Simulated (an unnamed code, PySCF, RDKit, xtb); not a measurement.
# CH4FGeSn+: from the formula to a structure, part 2 of 2

Task: start from the formula CH4FGeSn+ (charge +1), draw up candidate structures, narrow them down in stages, and characterise the one that lies lowest at 298.15 K.

xtb, the unnamed code and PySCF; isolated molecules.

## 11. c065ar at MP2/def2-TZVPP

Contents of input.yaml:

```yaml
crystal:
  periodic: [false, false, false]
  atoms:
    - symbol: C
      position_ang: [2.059470, -0.506755, -0.235858]
    - symbol: F
      position_ang: [1.350797, 1.159649, -2.797109]
    - symbol: Ge
      position_ang: [1.417240, 1.282572, -0.748055]
    - symbol: Sn
      position_ang: [-0.675338, 1.816273, -2.407005]
    - symbol: H
      position_ang: [2.280754, -0.488032, 0.850670]
    - symbol: H
      position_ang: [2.996392, -0.699632, -0.795665]
    - symbol: H
      position_ang: [1.307502, -1.286813, -0.450359]
    - symbol: H
      position_ang: [2.516377, 2.382980, -0.605180]
basis:
  gaussian:
    orbitals: def2-TZVPP
total_charge: 1
correlation:
  method: mp2
  frozen_orbitals: {F: 1, Ge: 9, H: 0, Sn: 4, C: 1}
```

Command:

```
dft run input.yaml --threads 2 --pin off --max-ram 4350MiB --events-out events.jsonl --progress --plain --runs-dir runs
```

The program printed, shortened:

```text
Warning: RAYON_NUM_THREADS=2 ignored (pool sized by the plan → 2); use --threads N
Functional definition: HF
  name "HF"
[...]
1496 factors; integrals over basis functions are off by at most 1.3e-3 eV
[...]
mean field -66075.03578218 eV, -2428.2127777274 hartree, gradient 1.5e-6 eV, S^2 0.000000; 2 other end points of the search recorded, 0 dependent functions left out
15 core orbitals not correlated: weight in the atoms' cores, before any rotation towards them, 1.000 or more for the frozen orbitals, at most 0.000 for the correlated occupied ones
reference -66075.03578218 eV, -2428.2127777274 hartree; 21, 21 occupied and 180, 180 virtual orbitals, 1496 factors
second order -26.17417849 eV of doubles, -0.00000000 eV of singles
Total energy: -66101.20996068 eV, -2429.1746610455 hartree
```

It took 6.6 s on 2 threads of Intel Xeon 6975P-C (Granite Rapids), shared host; peak memory 0.59 GiB.

## 12. c148ar at CCSD(T)/def2-SVP

Contents of input.yaml:

```yaml
crystal:
  periodic: [false, false, false]
  atoms:
    - symbol: C
      position_ang: [-0.576243, 1.278615, -1.685230]
    - symbol: F
      position_ang: [-0.588046, 0.495814, 0.922956]
    - symbol: Ge
      position_ang: [-0.135423, -0.387317, -0.755892]
    - symbol: Sn
      position_ang: [-1.154277, 2.506383, 0.139548]
    - symbol: H
      position_ang: [0.287425, 1.721693, -2.224182]
    - symbol: H
      position_ang: [-1.422070, 1.173150, -2.396680]
    - symbol: H
      position_ang: [-1.152163, -1.545100, -0.777229]
    - symbol: H
      position_ang: [1.345999, -0.743569, -0.525344]
basis:
  gaussian:
    orbitals: def2-SVP
correlation:
  method: ccsd_t
  frozen_orbitals: {F: 1, Ge: 9, H: 0, Sn: 4, C: 1}
total_charge: 1
```

Command:

```
dft run input.yaml --threads 2 --pin off --max-ram 4350MiB --events-out events.jsonl --progress --plain --runs-dir runs
```

The program printed, shortened:

```text
Warning: RAYON_NUM_THREADS=2 ignored (pool sized by the plan → 2); use --threads N
[... 2 set-up lines as earlier in the session ...]
[...]
1139 factors; integrals over basis functions are off by at most 1.3e-3 eV
[...]
mean field -66063.33606569 eV, -2427.7828210765 hartree, gradient 2.0e-6 eV, S^2 0.000000; 0 other end points of the search recorded, 0 dependent functions left out
15 core orbitals not correlated: weight in the atoms' cores, before any rotation towards them, 1.000 or more for the frozen orbitals, at most 0.000 for the correlated occupied ones
reference -66063.33606569 eV, -2427.7828210765 hartree; 21, 21 occupied and 70, 70 virtual orbitals, 1139 factors
second order -17.14017336 eV of doubles, -0.00000000 eV of singles
cycle   1  -17.23894731 eV  change   -9.9e-2 eV  update   1.2e-1
[...]
cycle  10  -17.91793615 eV  change   -3.9e-6 eV  update   2.0e-5
perturbative correction -0.50744321 eV, -0.0186481939 hartree
Total energy: -66081.76144504 eV, -2428.4599412785 hartree
```

Run time: 9 s. Hardware: 2 threads of Intel Xeon 6975P-C (Granite Rapids), shared host.

## 13. The ranking

Energies in kcal/mol from c148ar; G adds the thermal terms to the CCSD(T)/def2-SVP + MP2/def2-TZVPP - MP2/def2-SVP energy. The columns left of the relaxed level are at the tight-binding geometries, except for labels with r, relaxed at the screening level.

| label | SMILES | spin | r2SCAN-D4/def2-SVP | BLYP-D3(BJ)/def2-SVP | HF/def2-SVP | MP2/def2-SVP | CCSD(T)/def2-SVP + MP2/def2-TZVPP - MP2/def2-SVP | G | share at equilibrium | T1 |
| --- | --- | --- | --- | --- | --- | --- | --- | --- | --- | --- |
| c148ar | [CH2]1[GeH2][F][Sn]1 ‡ | singlet | 0.0 | 0.0 | 0.0 | 0.0 | 0.0 | 0.0 | 100.0 % | 0.012 |
| c065ar | [CH3][GeH]1[F][Sn]1 ‡ | singlet | 1.2 | -1.6 | 7.1 | 6.9 | 5.1 | 5.2 | < 0.1 % | 0.014 |
| c198ar | [CH3][Ge][F][SnH] ‡ | singlet | 14.7 | 4.2 | 5.5 | 15.2 | 14.3 | 9.8 | < 0.1 % | 0.011 |

‡ marks the bonded skeleton alone, with all bonds drawn single: no Lewis structure was assigned that passes a check against the bond lengths.

Lowest found: c148ar, `[CH2]1[GeH2][F][Sn]1` ‡, a singlet of point group Cs. Bond lengths: C1–Ge3 1.958 Å, F2–Ge3 1.950 Å, C1–Sn4 2.274 Å, F2–Sn4 2.231 Å, C1–H5 1.110 Å, C1–H6 1.110 Å, Ge3–H7 1.541 Å, Ge3–H8 1.541 Å. Some angles: C1–Ge3–F2 88.3°, Ge3–C1–Sn4 97.8°, Ge3–F2–Sn4 99.5°, C1–Sn4–F2 74.4°, C1–Ge3–H7 119.0°, C1–Ge3–H8 119.0°, F2–Ge3–H7 101.5°, F2–Ge3–H8 101.5°, Ge3–C1–H5 113.3°, Ge3–C1–H6 113.3°.

```xyz
8

C    -0.5762    1.2786   -1.6852
F    -0.5880    0.4958    0.9230
Ge   -0.1354   -0.3873   -0.7559
Sn   -1.1543    2.5064    0.1395
H     0.2874    1.7217   -2.2242
H    -1.4221    1.1731   -2.3967
H    -1.1522   -1.5451   -0.7772
H     1.3460   -0.7436   -0.5253
```

‡ marks the bonded skeleton alone, with all bonds drawn single: no Lewis structure was assigned that passes a check against the bond lengths.

## 14. Density, orbitals and dipole (PBE0/def2-TZVPD)

Contents of input.yaml:

```yaml
crystal:
  periodic: [false, false, false]
  atoms:
    - {symbol: C, position_ang: [-0.576243, 1.278615, -1.685230]}
    - {symbol: F, position_ang: [-0.588046, 0.495814, 0.922956]}
    - {symbol: Ge, position_ang: [-0.135423, -0.387317, -0.755892]}
    - {symbol: Sn, position_ang: [-1.154277, 2.506383, 0.139548]}
    - {symbol: H, position_ang: [0.287425, 1.721693, -2.224182]}
    - {symbol: H, position_ang: [-1.422070, 1.173150, -2.396680]}
    - {symbol: H, position_ang: [-1.152163, -1.545100, -0.777229]}
    - {symbol: H, position_ang: [1.345999, -0.743569, -0.525344]}
basis:
  gaussian:
    orbitals: def2-TZVPD
total_charge: 1
hamiltonian:
  xc: {name: PBE0}
output: {forces: true, orbitals: {seedname: orbitals}}
```

Command:

```
dft run input.yaml --threads 2 --pin off --max-ram 4350MiB --events-out events.jsonl --progress --plain --runs-dir runs
```

The program printed, shortened:

```text
Warning: RAYON_NUM_THREADS=2 ignored (pool sized by the plan → 2); use --threads N
Functional definition: PBE0
  name "PBE0"
[...]
1489 factors; their error is unknown
[...]
mean field -66153.68670224 eV, -2431.1031457280 hartree, gradient 2.5e-5 eV, S^2 0.000000; 0 other end points of the search recorded, 0 dependent functions left out
[...]
reference -66153.68673866 eV, -2431.1031470663 hartree; 36, 36 occupied and 187, 187 virtual orbitals, 1489 factors
[...]
Atom 3 at    -1.154277     2.506383     0.139548 Å, force     0.294317    -0.766448    -0.479378 eV/Å
Atom 4 at     0.287425     1.721693    -2.224182 Å, force    -0.415623    -0.213724     0.285059 eV/Å
Atom 5 at    -1.422070     1.173150    -2.396680 Å, force     0.402657     0.048852     0.367664 eV/Å
Atom 6 at    -1.152163    -1.545100    -0.777229 Å, force     0.197996     0.226733     0.022017 eV/Å
Atom 7 at     1.345999    -0.743569    -0.525344 Å, force    -0.292471     0.069377    -0.027437 eV/Å
Dipole moment:    -0.052896     0.273563    -0.346101 e Å
```

Wall time 5.7 s (2 threads of Intel Xeon 6975P-C (Granite Rapids), shared host); peak memory 0.72 GiB.

## 15. Frequencies after a tight-binding relaxation (GFN2-xTB)

Contents of start.xyz:

```xyz
8
c148ar
C     -0.576243     1.278615    -1.685230
F     -0.588046     0.495814     0.922956
Ge    -0.135423    -0.387317    -0.755892
Sn    -1.154277     2.506383     0.139548
H      0.287425     1.721693    -2.224182
H     -1.422070     1.173150    -2.396680
H     -1.152163    -1.545100    -0.777229
H      1.345999    -0.743569    -0.525344
```

Command:

```
xtb start.xyz --gfn 2 --ohess tight --chrg 1
```

The program printed, shortened:

```text
[...]
         ::                     SUMMARY                     ::
         :::::::::::::::::::::::::::::::::::::::::::::::::::::
         :: total energy             -12.548991346391 Eh    ::
         :: gradient norm              0.000023164274 Eh/a0 ::
         :: HOMO-LUMO gap              3.190483262956 eV    ::
         ::.................................................::
         :: SCC energy               -12.598091525733 Eh    ::
         :: -> isotropic ES            0.075583278453 Eh    ::
         :: -> anisotropic ES         -0.014681004439 Eh    ::
         :: -> anisotropic XC         -0.000210963105 Eh    ::
         :: -> dispersion             -0.004360980033 Eh    ::
         :: repulsion energy           0.049100179343 Eh    ::
         :: add. restraining           0.000000000000 Eh    ::
         :: total charge               1.000000000000 e     ::
         :::::::::::::::::::::::::::::::::::::::::::::::::::::
[...]
          | TOTAL ENERGY              -12.548991346383 Eh   |
          | TOTAL ENTHALPY            -12.502991799307 Eh   |
          | TOTAL FREE ENERGY         -12.544075309033 Eh   |
          | GRADIENT NORM               0.000023185663 Eh/α |
[...]
```

## 16. Electronic excitations (TD-PBE0/def2-SVPD)

An in-house driver calls PySCF's response routines at TD-PBE0/def2-SVPD; it has no typed input.

The program printed:

```text
coarse grid: 35816 points
cycle   1  E = -2425.3160650338  dE = -1.809e+01  |g| = 3.418e+00  |ddm| = 1.031e+01
cycle   2  E = -2340.4702980876  dE =  8.485e+01  |g| = 1.159e+01  |ddm| = 2.959e+01
cycle   3  E = -2428.7838575500  dE = -8.831e+01  |g| = 1.636e+00  |ddm| = 2.744e+01
cycle   4  E = -2427.5550040650  dE =  1.229e+00  |g| = 3.149e+00  |ddm| = 5.480e+00
cycle   5  E = -2430.5778902546  dE = -3.023e+00  |g| = 6.004e-01  |ddm| = 2.679e+00
cycle   6  E = -2430.6513536748  dE = -7.346e-02  |g| = 3.430e-01  |ddm| = 9.726e-01
cycle   7  E = -2430.6748221396  dE = -2.347e-02  |g| = 1.150e-01  |ddm| = 4.095e-01
cycle   8  E = -2430.6777946820  dE = -2.973e-03  |g| = 6.034e-02  |ddm| = 1.502e-01
cycle   9  E = -2430.6789026974  dE = -1.108e-03  |g| = 2.119e-02  |ddm| = 8.392e-02
cycle  10  E = -2430.6790593026  dE = -1.566e-04  |g| = 2.733e-03  |ddm| = 3.592e-02
cycle  11  E = -2430.6790607240  dE = -1.421e-06  |g| = 8.457e-04  |ddm| = 4.880e-03
final grid: 71384 points
cycle  12  E = -2430.6790405150  dE = -1.616e-07  |g| = 6.657e-04  |ddm| = 3.620e-03
cycle  13  E = -2430.6790404890  dE =  2.601e-08  |g| = 7.529e-04  |ddm| = 2.150e-03
cycle  14  E = -2430.6790406118  dE = -1.228e-07  |g| = 2.198e-04  |ddm| = 1.010e-03
cycle  15  E = -2430.6790406215  dE = -9.747e-09  |g| = 1.984e-05  |ddm| = 2.115e-04
cycle  16  E = -2430.6790406216  dE = -6.912e-11  |g| = 6.564e-06  |ddm| = 2.353e-05
converged SCF energy = -2430.6790406216

Static polarisability (au): isotropic 71.382, principal 58.741 64.026 91.378

Singlet excitations
state   eV       nm        f      main configurations
  1   2.9061    426.6   0.01188   H->L 0.99
  2   4.1159    301.2   0.02765   H->L+1 0.99
  3   5.1623    240.2   0.00029   H-1->L 0.99
  4   5.5105    225.0   0.00028   H-2->L 0.99
  5   6.0478    205.0   0.12659   H->L+2 0.94
  6   6.2450    198.5   0.00361   H-1->L+1 0.96
  7   6.3920    194.0   0.00074   H-2->L+1 0.97
  8   7.0532    175.8   0.08484   H->L+3 0.48, H-4->L 0.48

Triplet excitations (Tamm-Dancoff, eV): 2.1901 3.3642 5.0849
```

The roots found:

| excited state | energy (eV) | strength |
| --- | --- | --- |
| 1 | 2.906 | 0.0119 |
| 2 | 4.116 | 0.0277 |
| 3 | 5.162 | 0.0003 |
| 4 | 5.511 | 0.0003 |
| 5 | 6.048 | 0.1266 |
| 6 | 6.245 | 0.0036 |
| 7 | 6.392 | 0.0007 |
| 8 | 7.053 | 0.0848 |

## 17. One electron fewer at the same geometry (PBE0/def2-TZVPD)

input.yaml: that of step 14 with these lines changed.

```diff
@@ -14,5 +14,7 @@
     orbitals: def2-TZVPD
-total_charge: 1
+total_charge: 2
+magnetization:
+  spin_polarized: true
+  initial_magnetization: 1
 hamiltonian:
   xc: {name: PBE0}
-output: {forces: true, orbitals: {seedname: orbitals}}
```

Command:

```
dft run input.yaml --threads 2 --pin off --max-ram 4350MiB --events-out events.jsonl --progress --plain --runs-dir runs
```

The program printed, shortened:

```text
Warning: RAYON_NUM_THREADS=2 ignored (pool sized by the plan → 2); use --threads N
[... 2 set-up lines as earlier in the session ...]
[...]
1489 factors; their error is unknown
[...]
mean field -66139.64360348 eV, -2430.5870713672 hartree, gradient 6.4e-5 eV, S^2 0.759531; 0 other end points of the search recorded, 0 dependent functions left out
reference -66139.64363911 eV, -2430.5870726765 hartree; 36, 35 occupied and 187, 188 virtual orbitals, 1489 factors
Total energy: -66139.64363911 eV, -2430.5870726765 hartree
```

It took 8.7 s on 2 threads of Intel Xeon 6975P-C (Granite Rapids), shared host; peak memory 0.9 GiB.

Difference from the parent: 14.04 eV.

## 18. One electron more at the same geometry (PBE0/def2-TZVPD)

input.yaml: that of step 17 with these lines changed.

```diff
@@ -14,3 +14,2 @@
     orbitals: def2-TZVPD
-total_charge: 2
 magnetization:
@@ -19,2 +18,4 @@
 hamiltonian:
-  xc: {name: PBE0}
+  xc: pbe0
+scf:
+  lower_state_search: "off"
```

Command:

```
dft run input.yaml --threads 2 --pin off --max-ram 4350MiB --events-out events.jsonl --progress --plain --runs-dir runs
```

The program printed, shortened:

```text
Warning: RAYON_NUM_THREADS=2 ignored (pool sized by the plan → 2); use --threads N
[... 2 set-up lines as earlier in the session ...]
[...]
1489 factors; their error is unknown
[...]
mean field -66159.72401188 eV, -2431.3250127651 hartree, gradient 8.3e-6 eV, S^2 0.754720; 0 other end points of the search recorded, 0 dependent functions left out
reference -66159.72405133 eV, -2431.3250142149 hartree; 37, 36 occupied and 186, 187 virtual orbitals, 1489 factors
Total energy: -66159.72405133 eV, -2431.3250142149 hartree
Checks for a lower state left out: stability, starts, cluster_reference, orbital_swaps, neighbouring_geometries, increment
```

Wall time 6 s (2 threads of Intel Xeon 6975P-C (Granite Rapids), shared host); peak memory 0.81 GiB.

Parent less the species with the added electron: 6.04 eV.

## 19. The triplet at the same geometry (PBE0/def2-TZVPD)

input.yaml: that of step 18 with these lines changed.

```diff
@@ -12,10 +12,5 @@
 basis:
-  gaussian:
-    orbitals: def2-TZVPD
-magnetization:
-  spin_polarized: true
-  initial_magnetization: 1
-hamiltonian:
-  xc: pbe0
-scf:
-  lower_state_search: "off"
+  gaussian: {orbitals: def2-TZVPD}
+total_charge: 1
+magnetization: {spin_polarized: true, initial_magnetization: 2}
+hamiltonian: {xc: pbe0}
```

Command:

```
dft run input.yaml --threads 2 --pin off --max-ram 4350MiB --events-out events.jsonl --progress --plain --runs-dir runs
```

The program printed, shortened:

```text
Warning: RAYON_NUM_THREADS=2 ignored (pool sized by the plan → 2); use --threads N
[... 2 set-up lines as earlier in the session ...]
[...]
1489 factors; their error is unknown
[...]
mean field -66151.45627744 eV, -2431.0211791283 hartree, gradient 3.4e-5 eV, S^2 2.008615; 2 other end points of the search recorded, 0 dependent functions left out
reference -66151.45631730 eV, -2431.0211805931 hartree; 37, 35 occupied and 186, 188 virtual orbitals, 1489 factors
Total energy: -66151.45631730 eV, -2431.0211805931 hartree
```

Wall time 9.6 s (2 threads of Intel Xeon 6975P-C (Granite Rapids), shared host); peak memory 0.91 GiB.

It lies 2.23 eV above the singlet.

## 20. Results

What follows sums up all 2 parts.

| quantity | value |
| --- | --- |
| lowest structure found | [CH2]1[GeH2][F][Sn]1 ‡, singlet, Cs |
| next finalist | [CH3][GeH]1[F][Sn]1 ‡, singlet, 5.2 kcal/mol higher in G |
| share at equilibrium, among the finalists | 100.0 % |
| funnel | 142 starts, 113 minima at GFN2-xTB, 10 screening runs, 4 rescued, 3 relaxed, 3 ranked |
| harmonic wavenumbers, lowest and highest (BLYP-D3(BJ)/def2-SVP) | 95 and 3047 cm⁻¹ |
| rotational constants, same geometry | 0.2387, 0.03449, 0.0307 cm⁻¹ |
| HOMO energy (PBE0/def2-TZVPD) | -12.09 eV |
| LUMO energy (PBE0/def2-TZVPD) | -7.89 eV |
| HOMO–LUMO gap (PBE0/def2-TZVPD) | 4.20 eV |
| lowest excitation (TD-PBE0/def2-SVPD) | 2.91 eV (f = 0.012) |
| strongest of the states computed, same level | 6.05 eV (f = 0.127) |
| lowest triplet excitation, same level, Tamm-Dancoff | 2.19 eV |
| vertical ionisation energy | 14.04 eV |
| vertical recombination energy (electron added) | 6.04 eV |
| vertical triplet less singlet | +2.23 eV |

What this shows: The search ends on `[CH2]1[GeH2][F][Sn]1` ‡. Among the finalists first place is clear (5.2 kcal/mol); structures outside the list aren't covered. r2SCAN-D4/def2-SVP, HF/def2-SVP and MP2/def2-SVP already put its bonding pattern lowest among the structures in one piece; BLYP-D3(BJ)/def2-SVP favours the singlet [CH3][GeH]1[F][Sn]1 ‡. Spin-orbit coupling, which matters for elements this heavy, is left out. Lowest found is not proven lowest: the search is finite, and each finalist counts with one conformer. Patterns outside the rules of the enumeration were met only by chance.

‡ marks the bonded skeleton alone, with all bonds drawn single: no Lewis structure was assigned that passes a check against the bond lengths.
